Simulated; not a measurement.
# H₂ on a two-dimensional sheet of Te₂Mo of the 1H type: a line through an energy map

Aim: follow the energy of H₂ on a two-dimensional sheet of Te₂Mo of the 1H type (12 atoms of substrate and one adsorbate in a 2 × 2 cell) along one coordinate, distance H13-H14, with the other held at height of the H2 axis above the plane of Te5 = 1.41 Å.

Program: an electronic-structure code. Level of theory: DFT PBE+D3(BJ), scalar-relativistic, plane waves, PAW. These are calculated values, not measurements.

13 further runs of the same task are left out: 13 set aside as unsound or not needed.

## (1) The starting structure

Symmetry: Cm, No. 8, monoclinic system. Conventional cell: a = 12.140 Å, b = 7.009 Å, c = 21.633 Å, α = 90.00°, β = 90.00°, γ = 90.00°. Mo (site symmetry m) has 6 Te at 2.72 Å as nearest neighbours. Mo (site symmetry 1) has 6 Te at 2.72 Å as nearest neighbours. Around Te (site symmetry m) lie 3 Mo at 2.72 Å. Te (site symmetry 1) has 2 H at 1.97 to 2.55 Å and 3 Mo at 2.72 Å as nearest neighbours. Around Te (site symmetry 1) lie 3 Mo at 2.72 Å. Only part of the 10 independent sites is listed.

Structure file:

```cif
data_structure
_symmetry_space_group_name_H-M 'P 1'
_symmetry_Int_Tables_number 1
_cell_length_a 7.0088
_cell_length_b 7.0088
_cell_length_c 21.6335
_cell_angle_alpha 90.000
_cell_angle_beta 90.000
_cell_angle_gamma 120.000
_cell_volume 920.32
loop_
_atom_site_label
_atom_site_type_symbol
_atom_site_fract_x
_atom_site_fract_y
_atom_site_fract_z
_atom_site_occupancy
Mo1 Mo 0.00000 0.00000 0.26888 1
Mo2 Mo 0.00000 0.50000 0.26888 1
Mo3 Mo 0.50000 0.00000 0.26888 1
Mo4 Mo 0.50000 0.50000 0.26888 1
Te1 Te 0.16667 0.33333 0.35286 1
Te2 Te 0.16667 0.83333 0.35286 1
Te3 Te 0.66667 0.33333 0.35286 1
Te4 Te 0.66667 0.83333 0.35286 1
Te5 Te 0.16667 0.33333 0.18490 1
Te6 Te 0.16667 0.83333 0.18490 1
Te7 Te 0.66667 0.33333 0.18490 1
Te8 Te 0.66667 0.83333 0.18490 1
H1 H 0.86316 0.83333 0.41803 1
H2 H 0.97017 0.83333 0.41803 1
```

This is the geometry of the first run shown, built on a cell relaxed beforehand with the same method.

## (2) Plan of the line

Atoms count from 1 in the order of the input.

H2 lies flat over one site of a rigid substrate while its bond length and height are varied.

First coordinate, distance H13-H14: 8 values from 0.650 to 2.650 Å. Second coordinate, height of the H2 axis above the plane of Te5: 9 values from 0.45 to 3.60 Å.

Nothing else is relaxed. Points are written as (first, second).

## (3) The run at (0.750 Å, 1.41 Å)

A dipole layer in the vacuum cancels the field that periodic copies would set up if the slab's two faces differ.

Input file input.yaml:

```yaml
crystal:
  lattice:
    - [7.0087633048, 0.0, 0.0]
    - [-3.5043816524, 6.069767071, 0.0]
    - [0.0, 0.0, 21.6334866944]
  atoms:
    - { symbol: Mo, position: [0.0, 0.0, 0.2688768311] }
    - { symbol: Mo, position: [0.0, 0.5, 0.2688768311] }
    - { symbol: Mo, position: [0.5, 0.0, 0.2688768311] }
    - { symbol: Mo, position: [0.5, 0.5, 0.2688768311] }
    - { symbol: Te, position: [0.1666666667, 0.3333333333, 0.352855127] }
    - { symbol: Te, position: [0.1666666667, 0.8333333333, 0.352855127] }
    - { symbol: Te, position: [0.6666666667, 0.3333333333, 0.352855127] }
    - { symbol: Te, position: [0.6666666667, 0.8333333333, 0.352855127] }
    - { symbol: Te, position: [0.1666666667, 0.3333333333, 0.1848985352] }
    - { symbol: Te, position: [0.1666666667, 0.8333333333, 0.1848985352] }
    - { symbol: Te, position: [0.6666666667, 0.3333333333, 0.1848985352] }
    - { symbol: Te, position: [0.6666666667, 0.8333333333, 0.1848985352] }
    - { symbol: H, position: [0.8631622203, 0.8333333333, 0.4180318606] }
    - { symbol: H, position: [0.970171113, 0.8333333333, 0.4180318606] }
basis:
  ecutwfc: 420
kpoints:
  mp_grid: { grid: [6, 6, 1] }
hamiltonian:
  xc: pbe
  dispersion: d3bj
scf:
  occupations: { method: gaussian, width: 0.05 }
output:
  forces: true
  eigenvalues: true
efield:
  axis: 3
  dipole_correction: true
  ramp_width: 0.04
```

Started as:

```bash
$ dft run input.yaml --threads 4 --pin off --max-ram 12288MiB --backend cpu --events-out ev --progress --plain --runs-dir out
```

Standard output:

```text
Warning: RAYON_NUM_THREADS=4 ignored (pool sized by the plan → 4); use --threads N
Engine: dft, x86_64-unknown-linux-gnu
Pseudopotentials: kind: paw
Pseudopotential: Mo, paw, valence charge 14, recommended cutoff 420 eV (normal), Mo.paw
Pseudopotential: Te, paw, valence charge 16, recommended cutoff 420 eV (normal), Te.paw
Pseudopotential: H, paw, valence charge 1, recommended cutoff 420 eV (normal), H.paw
Functional definition: PBE
  parameter kappa = 0.804
  parameter beta = 0.06672455060314922
  exchange = pbe_x(kappa = kappa, mu = beta*pi^2/3)
  correlation = pbe_c(beta = beta)
Crystal: 14 atoms, lattice volume = 920.322 Å³
Basis set: ecut = 420 eV, 18007 PW (Γ), exchange–correlation on 96×96×300 points (8 copies of the dense FFT grid, shifted against one another)
Bands: 112, of which v1, the nominal top of the filled ones, is band 93 counted from 1 (92 counted from 0)
Symmetry: 2 space group operations
Space group: Cm (ITA 8), of the structure as read, at distance tolerance 9.7e-5 Å
k-points: 13 of 36 (time reversal used)
Non-local potential: Mo, projectors of the file, l = 0: 3, l = 1: 2, l = 2: 2, l = 3: 1
Non-local potential: Te, projectors of the file, l = 0: 2, l = 1: 2, l = 2: 2, l = 3: 2
Non-local potential: H, projectors of the file, l = 0: 2, l = 1: 1
PAW form: soft (Blöchl's): semilocal exchange-correlation on the pseudo side does not see the compensation charge
PAW one-centre angular grid: Mo, 590 points (default); XC on 64 Gauss nodes
PAW one-centre angular grid: Te, 590 points (default); XC on 64 Gauss nodes
PAW one-centre angular grid: H, 110 points (default); XC on 64 Gauss nodes
Initial density: superposition of atomic densities (neutral atoms: chi_scale 0, normalization atom), corrected by the library's trained network
Initial wavefunctions: pseudopotential atomic-orbital guess
Functional: x = pbe(κ = 0.804, μ = 0.2195149727645171), c = pbe(β = 0.06672455060314922)
SCF iter   1: F=—  HF=-75702.034488 eV  |F-HF|=—  |Δ(HF+E_count)|=         —  Δρ=3.05e-3  dr2=6.08e-2  ethr=1.77e-3  p=0.040 e·Å  D=7.95e-3 V/Å  ΔV_dip=-0.17 eV  dr2_dipole=6.72e-4  V_vac-E_F(+/−)=4.15/4.32 eV  ⟨swp⟩=8.8  Hψ=6224  notcnv=0  defer=10
efield: sawtooth ramp at fractional position 0.7815 (placed from the atoms, in the widest stretch of the axis that holds none; the zero of the levels goes with the place), width 0.0400; the density the first Hamiltonian is built on has a dipole p = 0.040 e·Å; the dipole correction subtracts the counter field D = 7.95e-3 V/Å, which shifts the + side's vacuum level by -0.17 eV against the − side's; the planar-averaged density in the ramp window peaks in size at 3.6e-5 e/Å³
preconditioner: auto → Resta (q_TF=auto, 2.090 Å⁻¹)  ε∞=3.1  [insulator: Δε(μ)=1.164 eV  Ē_g=7.235 eV  σ=0.050 eV  W_gap=1.00  n_scr=140 (ndim 8)  ℏωp=10.5 eV  f_vac=0.647  D(μ)=0.00/eV (n_scr^D=0)  ε∞_Penn≈3.1  vacuum switching on, ρ_ref=3.8e-3 e/Å³]
SCF iter   2: F=—  HF=-75702.051774 eV  |F-HF|=—  |Δ(HF+E_count)|=   1.73e-2  Δρ=2.10e-3  dr2=6.85e-2  ethr=3.27e-5  p=0.050 e·Å  D=9.91e-3 V/Å  ΔV_dip=-0.21 eV  dr2_dipole=4.25e-4  V_vac-E_F(+/−)=4.13/4.35 eV  ⟨swp⟩=2.3  Hψ=2492  notcnv=0  defer=167
SCF iter   3: F=—  HF=-75702.058413 eV  |F-HF|=—  |Δ(HF+E_count)|=   6.64e-3  Δρ=2.03e-3  dr2=8.98e-2  ethr=3.27e-5  p=0.042 e·Å  D=8.18e-3 V/Å  ΔV_dip=-0.18 eV  dr2_dipole=3.37e-4  V_vac-E_F(+/−)=4.08/4.26 eV  ⟨swp⟩=2.3  Hψ=1727  notcnv=0  defer=167
SCF iter   4: F=—  HF=-75702.052886 eV  |F-HF|=—  |Δ(HF+E_count)|=   5.53e-3  Δρ=9.10e-4  dr2=4.68e-3  ethr=3.27e-5  p=0.044 e·Å  D=8.58e-3 V/Å  ΔV_dip=-0.19 eV  dr2_dipole=1.01e-4  V_vac-E_F(+/−)=4.08/4.26 eV  ⟨swp⟩=2.0  Hψ=1586  notcnv=0  defer=167
SCF iter   5: F=—  HF=-75702.055904 eV  |F-HF|=—  |Δ(HF+E_count)|=   3.02e-3  Δρ=2.46e-4  dr2=5.75e-4  ethr=2.52e-6  p=0.046 e·Å  D=9.06e-3 V/Å  ΔV_dip=-0.20 eV  dr2_dipole=6.16e-7  V_vac-E_F(+/−)=4.05/4.25 eV  ⟨swp⟩=2.0  Hψ=1756  notcnv=0  defer=167
SCF iter   6: F=—  HF=-75702.056144 eV  |F-HF|=—  |Δ(HF+E_count)|=   2.40e-4  Δρ=8.63e-5  dr2=1.41e-4  ethr=3.09e-7  p=0.046 e·Å  D=9.05e-3 V/Å  ΔV_dip=-0.20 eV  dr2_dipole=1.33e-6  V_vac-E_F(+/−)=4.04/4.24 eV  ⟨swp⟩=2.4  Hψ=1814  notcnv=0  defer=167
SCF iter   7: F=—  HF=-75702.056153 eV  |F-HF|=—  |Δ(HF+E_count)|=   8.99e-6  Δρ=7.03e-5  dr2=1.11e-4  ethr=7.58e-8  p=0.046 e·Å  D=9.10e-3 V/Å  ΔV_dip=-0.20 eV  dr2_dipole=5.27e-8  V_vac-E_F(+/−)=4.04/4.23 eV  ⟨swp⟩=2.2  Hψ=1687  notcnv=0  defer=167
SCF iter   8: F=—  HF=-75702.056158 eV  |F-HF|=—  |Δ(HF+E_count)|=   4.99e-6  Δρ=2.85e-5  dr2=9.15e-6  ethr=5.96e-8  p=0.046 e·Å  D=9.14e-3 V/Å  ΔV_dip=-0.20 eV  dr2_dipole=6.18e-9  V_vac-E_F(+/−)=4.04/4.23 eV  ⟨swp⟩=2.0  Hψ=1517  notcnv=0  defer=167
SCF iter   9: F=—  HF=-75702.056357 eV  |F-HF|=—  |Δ(HF+E_count)|=   1.99e-4  Δρ=9.89e-6  dr2=1.63e-6  ethr=4.92e-9  p=0.047 e·Å  D=9.17e-3 V/Å  ΔV_dip=-0.20 eV  dr2_dipole=7.67e-8  V_vac-E_F(+/−)=4.03/4.23 eV  ⟨swp⟩=2.0  Hψ=1897  notcnv=0  defer=171
SCF iter  10: F=—  HF=-75702.056358 eV  |F-HF|=—  |Δ(HF+E_count)|=   9.39e-7  Δρ=5.03e-6  dr2=1.77e-6  ethr=8.78e-10  p=0.046 e·Å  D=9.14e-3 V/Å  ΔV_dip=-0.20 eV  dr2_dipole=4.52e-7  V_vac-E_F(+/−)=4.03/4.23 eV  ⟨swp⟩=2.0  Hψ=1665  notcnv=0  defer=171
SCF iter  11: F=-75702.056358 eV  HF=-75702.056358 eV  |F-HF|=1.61e-7  |Δ(HF+E_count)|=   2.16e-7  Δρ=2.10e-6  dr2=4.13e-8  ethr=5.38e-11  p=0.047 e·Å  D=9.17e-3 V/Å  ΔV_dip=-0.20 eV  dr2_dipole=1.60e-9  V_vac-E_F(+/−)=4.03/4.23 eV  ⟨swp⟩=15.5  Hψ=7371  notcnv=0
SCF 1 converged in 11 iterations: F = -75702.056358 eV  dr2 = 4.13e-8
SCF converged after 11 iterations
Free energy (F): -75702.056358 eV
Harris-Foulkes:  -75702.056358 eV  (|F-HF|=1.61e-7)
Internal energy: -75702.056358 eV  (E = F + TS)
E sigma→0 (E₀):  -75702.056358 eV
Fermi energy:    1.485176 eV
Dipole field:    D = 0.009143 V/Å  (p = 0.046503 e·Å, saw-weighted, corrected)
Work function:   Φ+ = 4.0330 eV   Φ− = 4.2308 eV
Levels:          The Fermi level and band energies are counted from a zero that moves with the ramp; work functions are not
--- Per-component energies (eV) ---
  E_band       = -4406.562967
  E_kinetic    = 3249.971093
  E_local      = -157780.884777  (includes V_loc(G=0)·N_el)
  E_nonlocal   = -1901.521678
  E_hartree    = 78712.647798
  E_xc         = -1750.536035
  E_vxc        = -1778.225561  (∫ρ·V_xc dr)
  E_paw        = -50109.147990  (= ΣΔE_a)
  E_vpaw       = -3622.303330  (= ΣTr[D̂ρ^β])
  E_aug_tail   = -0.003830  (compensation charges beyond the density's cutoff)
  E_efield     = 0.000213  (sawtooth field / dipole correction)
  E_vefield    = 1.140380  (∫n·V_field dr)
  E_ewald      = 53882.396944
  E_disp       = -4.978096  (pairwise vdW)
  E_smearing   = -0.000000  (= −TS)
  E_closure    = 0.000000  (closes the sum)
  Σ components = -75702.056358   (vs F -75702.056358, Δ=0.00e0)
--- Forces (eV/Å), atoms counted from 1 ---
  atom   1  Mo     0.00000000    -0.23374833     0.28032101
  atom   2  Mo    -0.02377375     0.02210293     0.02439665
  atom   3  Mo    -0.00000000     0.02696591    -0.40171860
  atom   4  Mo     0.02377375     0.02210293     0.02439665
  atom   5  Te     0.00000000     0.01806271     0.02414567
  atom   6  Te     1.61746182     0.08007006    -1.36942539
  atom   7  Te     0.00000000    -0.11658543     0.07464137
  atom   8  Te    -1.61746182     0.08007006    -1.36942539
  atom   9  Te    -0.00000000     0.03000623    -0.02915648
  atom  10  Te    -0.00522979     0.02024345    -0.00338681
  atom  11  Te     0.00000000     0.02545549     0.01439900
  atom  12  Te     0.00522979     0.02024345    -0.00338681
  atom  13  H     -0.65493691     0.00249895     1.36710969
  atom  14  H      0.65493691     0.00249895     1.36710969
  max |Σ_I F_I| component: 2.02e-5 eV/Å
--- Band table (eV; the first three rows and the last of 13) ---
  k-point 0: bands = ["-59.7912", "-59.7849", "-59.7807", "-59.6823", "-35.7875", "-35.7731", "-35.7615", "-35.7527", "-35.7324", "-35.7180", "-35.6994", "-35.6969", "-35.6863", "-35.6850", "-35.6774", "-35.6705", "-35.6661", "-35.6627", "-35.6607", "-35.6565", "-35.6564", "-35.6528", "-35.6520", "-35.6353", "-35.6301", "-35.6296", "-35.6221", "-35.6214", "-35.6080", "-35.6068", "-35.6014", "-35.5993", "-35.5953", "-35.5907", "-35.5889", "-35.5873", "-35.5857", "-35.5782", "-35.5764", "-35.5666", "-35.5637", "-35.5547", "-35.5517", "-35.5399", "-33.9562", "-33.9457", "-33.9219", "-33.9211", "-33.8987", "-33.8901", "-33.8253", "-33.8182", "-33.8174", "-33.8049", "-33.7434", "-33.7359", "-12.0085", "-11.1100", "-9.9803", "-9.9085", "-9.7577", "-9.5806", "-9.5613", "-9.4992", "-6.9944", "-4.6722", "-4.6565", "-4.4976", "-4.0449", "-3.8387", "-3.8348", "-3.2405", "-2.7012", "-2.4913", "-2.2434", "-1.4521", "-1.4162", "-1.3883", "-1.1329", "-0.9498", "-0.8694", "-0.7325", "-0.7278", "-0.3396", "-0.0332", "0.0511", "0.0598", "0.0871", "0.1317", "0.4574", "0.5806", "0.6180", "0.8512", "2.3519", "2.3746", "2.3895", "2.6526", "2.6577", "2.8064", "3.7241", "4.0188", "4.0912", "4.1523", "4.2566", "4.2584", "4.3155", "4.5135", "4.5428", "4.5642", "4.7621", "4.8022", "4.8367"]
  k-point 1: bands = ["-59.7909", "-59.7849", "-59.7810", "-59.6823", "-35.7873", "-35.7728", "-35.7613", "-35.7523", "-35.7322", "-35.7179", "-35.6988", "-35.6968", "-35.6852", "-35.6845", "-35.6775", "-35.6711", "-35.6659", "-35.6624", "-35.6605", "-35.6570", "-35.6563", "-35.6519", "-35.6518", "-35.6365", "-35.6311", "-35.6308", "-35.6220", "-35.6219", "-35.6078", "-35.6070", "-35.6004", "-35.5995", "-35.5948", "-35.5904", "-35.5897", "-35.5874", "-35.5858", "-35.5784", "-35.5771", "-35.5667", "-35.5632", "-35.5551", "-35.5518", "-35.5401", "-33.9520", "-33.9399", "-33.9165", "-33.9144", "-33.8986", "-33.8930", "-33.8288", "-33.8223", "-33.8187", "-33.8086", "-33.7448", "-33.7410", "-11.9170", "-11.0474", "-10.1577", "-9.9236", "-9.7803", "-9.7272", "-9.5683", "-9.5059", "-6.9665", "-4.4886", "-4.3658", "-4.3317", "-3.9377", "-3.7410", "-3.5842", "-3.1909", "-2.6856", "-2.4738", "-2.2590", "-1.5761", "-1.5201", "-1.3727", "-1.0814", "-1.0306", "-0.9460", "-0.8201", "-0.6532", "-0.4703", "-0.4226", "-0.3255", "-0.0928", "-0.0095", "0.1684", "0.4437", "0.4849", "0.6058", "0.8542", "2.3706", "2.4151", "2.4469", "2.5192", "2.6589", "2.7883", "3.5946", "3.7092", "3.7286", "3.9370", "3.9432", "4.1122", "4.1420", "4.2393", "4.3640", "4.4971", "4.9546", "5.1016", "5.3219"]
  k-point 2: bands = ["-59.7902", "-59.7849", "-59.7816", "-59.6824", "-35.7870", "-35.7723", "-35.7607", "-35.7517", "-35.7317", "-35.7178", "-35.6977", "-35.6966", "-35.6835", "-35.6824", "-35.6777", "-35.6732", "-35.6658", "-35.6619", "-35.6601", "-35.6584", "-35.6554", "-35.6514", "-35.6486", "-35.6396", "-35.6348", "-35.6324", "-35.6231", "-35.6217", "-35.6075", "-35.6074", "-35.5998", "-35.5985", "-35.5936", "-35.5916", "-35.5898", "-35.5875", "-35.5862", "-35.5787", "-35.5785", "-35.5668", "-35.5620", "-35.5561", "-35.5521", "-35.5406", "-33.9420", "-33.9276", "-33.9038", "-33.9013", "-33.8979", "-33.8942", "-33.8403", "-33.8392", "-33.8180", "-33.8155", "-33.7516", "-33.7476", "-11.6612", "-10.9042", "-10.5340", "-10.0689", "-9.9532", "-9.8129", "-9.5817", "-9.5200", "-6.9053", "-4.0722", "-3.9711", "-3.6775", "-3.6053", "-3.5091", "-3.1386", "-2.8629", "-2.6383", "-2.4275", "-2.3249", "-1.9117", "-1.8057", "-1.5458", "-1.3617", "-1.3390", "-1.2136", "-1.1355", "-0.8836", "-0.6891", "-0.4435", "-0.4416", "-0.3975", "-0.1268", "0.1447", "0.2432", "0.3815", "0.5692", "0.7944", "2.2998", "2.3098", "2.4909", "2.5985", "2.7073", "2.7594", "2.8465", "3.0818", "3.1751", "3.3292", "3.4685", "3.6741", "4.1241", "4.3891", "4.4940", "4.5282", "5.3044", "5.6798", "5.7357"]
  k-point 12: bands = ["-59.7883", "-59.7874", "-59.7810", "-59.6824", "-35.7812", "-35.7776", "-35.7570", "-35.7559", "-35.7277", "-35.7217", "-35.6984", "-35.6975", "-35.6834", "-35.6796", "-35.6765", "-35.6716", "-35.6645", "-35.6637", "-35.6615", "-35.6577", "-35.6543", "-35.6488", "-35.6482", "-35.6421", "-35.6364", "-35.6344", "-35.6232", "-35.6213", "-35.6089", "-35.6072", "-35.5995", "-35.5971", "-35.5926", "-35.5918", "-35.5905", "-35.5887", "-35.5860", "-35.5802", "-35.5774", "-35.5671", "-35.5618", "-35.5547", "-35.5541", "-35.5407", "-33.9307", "-33.9188", "-33.9152", "-33.8931", "-33.8910", "-33.8832", "-33.8630", "-33.8432", "-33.8212", "-33.8115", "-33.7645", "-33.7436", "-11.3908", "-10.8954", "-10.5799", "-10.3701", "-10.1666", "-9.8792", "-9.6520", "-9.3767", "-6.5715", "-3.9266", "-3.6887", "-3.5516", "-3.4763", "-3.1833", "-2.8995", "-2.7055", "-2.5243", "-2.4937", "-2.3008", "-2.1460", "-2.0268", "-1.9684", "-1.8678", "-1.4617", "-1.3326", "-1.0364", "-0.9781", "-0.7977", "-0.4646", "-0.3479", "-0.3321", "-0.1390", "0.1089", "0.2033", "0.2802", "0.4558", "0.7953", "2.1292", "2.2101", "2.2643", "2.5604", "2.6683", "2.7368", "2.8334", "2.9438", "3.0600", "3.1143", "3.1573", "3.5453", "4.2976", "4.3271", "4.5460", "4.8939", "5.5670", "5.6652", "6.0325"]
```

It took 34 s on 4 threads of Intel Xeon Platinum 8488C (Sapphire Rapids), shared host; peak memory 2.7 GiB.

This gives gap on the mesh 1.16 eV; ionisation potential 4.61 eV (top face), 4.81 eV (bottom face); electron affinity 3.46 eV (top face), 3.65 eV (bottom face); dipole along +c 0.047 e·Å per cell.

(Continued in part 2 of 4.)
